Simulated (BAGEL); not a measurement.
# CH3BClNO (SMILES [H]/N=C(/Cl)OB): HF/STO-3G (density fitting with qzvpp-jkfit)

What is the vertical singlet–triplet gap of CH3BClNO at HF/STO-3G (density fitting with qzvpp-jkfit)? 

Program for the calculation: BAGEL 1.2.2.

2 further runs of the same task are left out: 2 set aside as unsound or not needed.

**1. The system as given**

CH3BClNO has 8 atoms, charge 0, and is taken as a singlet. As SMILES, `[H]/N=C(/Cl)OB`. The coordinates come from a PBE0-D4/def2-TZVP relaxation. This is one conformer, not always the lowest.

Bond lengths: B1–O2 1.360 Å, O2–C3 1.360 Å, C3–N4 1.245 Å, C3–Cl5 1.719 Å, B1–H6 1.190 Å, B1–H7 1.196 Å, N4–H8 1.018 Å. Angles: B1–O2–C3 123.0°, O2–C3–N4 128.9°, O2–C3–Cl5 110.0°, N4–C3–Cl5 121.1°, O2–B1–H6 115.9°, O2–B1–H7 119.8°, C3–N4–H8 111.8°, H6–B1–H7 124.3°.

**2. The energy at HF/STO-3G (density fitting with qzvpp-jkfit)**

input.json reads:

```json
{ "bagel": [

{
  "title": "molecule",
  "basis": "sto-3g",
  "df_basis": "qzvpp-jkfit",
  "angstrom": true,
  "geometry": [
    { "atom": "B", "xyz": [      -0.778100,       1.060300,       0.318100 ] },
    { "atom": "O", "xyz": [       0.509700,       0.629600,       0.237600 ] },
    { "atom": "C", "xyz": [       0.859000,      -0.563700,      -0.314300 ] },
    { "atom": "N", "xyz": [       0.324100,      -1.679100,      -0.170300 ] },
    { "atom": "Cl", "xyz": [       2.271000,      -0.374900,      -1.276700 ] },
    { "atom": "H", "xyz": [      -0.944100,       2.100400,       0.873000 ] },
    { "atom": "H", "xyz": [      -1.656100,       0.401400,      -0.157000 ] },
    { "atom": "H", "xyz": [      -0.493400,      -1.631200,       0.433900 ] }
  ]
},

{ "title": "hf", "charge": 0 },

{ "title": "print", "file": "orbitals.molden", "orbitals": true }

]}
```

On the command line:

```sh
$ BAGEL_NUM_THREADS=1 BAGEL input.json > input.out
```

The program printed:

```text
* using 1 threads per process

  ===============================================================
  ===============================================================

  *** Geometry ***

  { "atom" : "B", "xyz" : [     -1.470396,      2.003677,      0.601122 ] },
  { "atom" : "O", "xyz" : [      0.963193,      1.189772,      0.448999 ] },
  { "atom" : "C", "xyz" : [      1.623275,     -1.065239,     -0.593941 ] },
  { "atom" : "N", "xyz" : [      0.612460,     -3.173039,     -0.321820 ] },
  { "atom" : "Cl", "xyz" : [      4.291568,     -0.708458,     -2.412613 ] },
  { "atom" : "H", "xyz" : [     -1.784090,      3.969181,      1.649731 ] },
  { "atom" : "H", "xyz" : [     -3.129575,      0.758536,     -0.296687 ] },
  { "atom" : "H", "xyz" : [     -0.932391,     -3.082521,      0.819952 ] },

  Number of auxiliary basis functions:      486

  Since a DF basis is specified, we compute 2- and 3-index integrals:
    o Being stored without compression. Storage requirement is 0.004 GB

  Number of basis functions:       32
  Number of electrons      :       46

    * METHOD: MOLECULE                             0.15

  *** RHF ***

  === Nuclear Repulsion ===
   201.6289761501

      * DIIS with orbital gradients will be used.

  === RHF iteration (sto-3g) ===
      0       -645.51083499          0.02297239           0.02
      1       -645.63978710          0.01244891           0.02
      2       -645.67815983          0.00183422           0.02
      3       -645.67981674          0.00073241           0.02
      4       -645.68014615          0.00022452           0.02
      5       -645.68019517          0.00005503           0.02
      6       -645.68019785          0.00000797           0.02
      7       -645.68019789          0.00000217           0.02
      8       -645.68019789          0.00000047           0.02
      9       -645.68019789          0.00000020           0.02
     10       -645.68019789          0.00000007           0.02
     11       -645.68019789          0.00000002           0.02
     12       -645.68019789          0.00000001           0.02
    * SCF iteration converged.

    * Permanent dipole moment:
           (    0.823413,    -0.301274,    -0.501392) a.u.

    * METHOD: HF                                   0.33

    * METHOD: PRINT                                0.00

  ===============================================================
```

Wall time 0.73 s (1 thread of Arm Neoverse V2, shared host); peak memory 0.083 GiB.

**3. The triplet at the same level**

hf.json reads:

```json
{ "bagel": [

{
  "title": "molecule",
  "basis": "sto-3g",
  "df_basis": "qzvpp-jkfit",
  "angstrom": "true",
  "geometry": [
    { "atom": "B", "xyz": [   -0.778100,    1.060300,    0.318100 ] },
    { "atom": "O", "xyz": [    0.509700,    0.629600,    0.237600 ] },
    { "atom": "C", "xyz": [    0.859000,   -0.563700,   -0.314300 ] },
    { "atom": "N", "xyz": [    0.324100,   -1.679100,   -0.170300 ] },
    { "atom": "Cl", "xyz": [    2.271000,   -0.374900,   -1.276700 ] },
    { "atom": "H", "xyz": [   -0.944100,    2.100400,    0.873000 ] },
    { "atom": "H", "xyz": [   -1.656100,    0.401400,   -0.157000 ] },
    { "atom": "H", "xyz": [   -0.493400,   -1.631200,    0.433900 ] }
  ]
},
{
  "title": "uhf",
  "nopen": 2
},
{
  "title": "print",
  "file": "orbitals.molden",
  "orbitals": "true"
}

]}
```

On the command line:

```sh
$ BAGEL_NUM_THREADS=1 BAGEL hf.json > hf.out
```

The program printed:

```text
* using 1 threads per process

  ===============================================================
  ===============================================================

  *** Geometry ***

  { "atom" : "B", "xyz" : [     -1.470396,      2.003677,      0.601122 ] },
  { "atom" : "O", "xyz" : [      0.963193,      1.189772,      0.448999 ] },
  { "atom" : "C", "xyz" : [      1.623275,     -1.065239,     -0.593941 ] },
  { "atom" : "N", "xyz" : [      0.612460,     -3.173039,     -0.321820 ] },
  { "atom" : "Cl", "xyz" : [      4.291568,     -0.708458,     -2.412613 ] },
  { "atom" : "H", "xyz" : [     -1.784090,      3.969181,      1.649731 ] },
  { "atom" : "H", "xyz" : [     -3.129575,      0.758536,     -0.296687 ] },
  { "atom" : "H", "xyz" : [     -0.932391,     -3.082521,      0.819952 ] },

  Number of auxiliary basis functions:      486

  Since a DF basis is specified, we compute 2- and 3-index integrals:
    o Being stored without compression. Storage requirement is 0.004 GB

  Number of basis functions:       32
  Number of electrons      :       46

    * METHOD: MOLECULE                             0.15

  *** Open-shell HF ***

  === Nuclear Repulsion ===
   201.6289761501

      * DIIS with orbital gradients will be used.

  === UHF iteration (sto-3g) ===
      0       -645.28696186          0.03837307           0.04
      1       -645.42450846          0.02541743           0.04
      2       -645.47719333          0.01170922           0.04
      3       -645.50038331          0.00523465           0.04
      4       -645.51694234          0.00295217           0.04
      5       -645.52204311          0.00119880           0.04
      6       -645.52225528          0.00090396           0.04
      7       -645.52257776          0.00016254           0.04
      8       -645.52260516          0.00005257           0.04
      9       -645.52261010          0.00003107           0.04
     10       -645.52261256          0.00001564           0.04
     11       -645.52261319          0.00000540           0.04
     12       -645.52261326          0.00000315           0.04
     13       -645.52261329          0.00000171           0.04
     14       -645.52261329          0.00000118           0.04
     15       -645.52261330          0.00000112           0.04
     16       -645.52261330          0.00000105           0.04
     17       -645.52261330          0.00000085           0.04
     18       -645.52261331          0.00000051           0.04
     19       -645.52261331          0.00000030           0.04
     20       -645.52261331          0.00000012           0.04
     21       -645.52261331          0.00000005           0.04
     22       -645.52261331          0.00000002           0.04
     23       -645.52261331          0.00000001           0.04
     24       -645.52261331          0.00000001           0.04
    * SCF iteration converged.

    * S^2 (UHF) is 2.0180

    * Permanent dipole moment:
           (    0.879263,    -0.056293,    -0.560262) a.u.

    * METHOD: UHF                                  1.06

    * METHOD: PRINT                                0.00

  ===============================================================
```

Wall time 1.5 s (1 thread of Arm Neoverse V2, shared host); peak memory 0.083 GiB.

**4. Results**

At HF/STO-3G (density fitting with qzvpp-jkfit):

| quantity | value |
| --- | --- |
| singlet: total energy | -645.68020 Eh |
| singlet: dipole moment | 2.57 D |
| singlet: HOMO energy | -10.10 eV |
| singlet: LUMO energy | 6.24 eV |
| singlet: HOMO–LUMO gap | 16.35 eV |
| triplet: total energy | -645.52261 Eh |
| triplet: dipole moment | 2.65 D |
| triplet: ⟨S²⟩ | 2.018 |
| vertical energy of the triplet above the singlet | 4.288 eV |

In words: At this shape the triplet lies 4.29 eV (414 kJ/mol) above the singlet. In a minimal basis such a difference can be off by several eV, whatever the method.
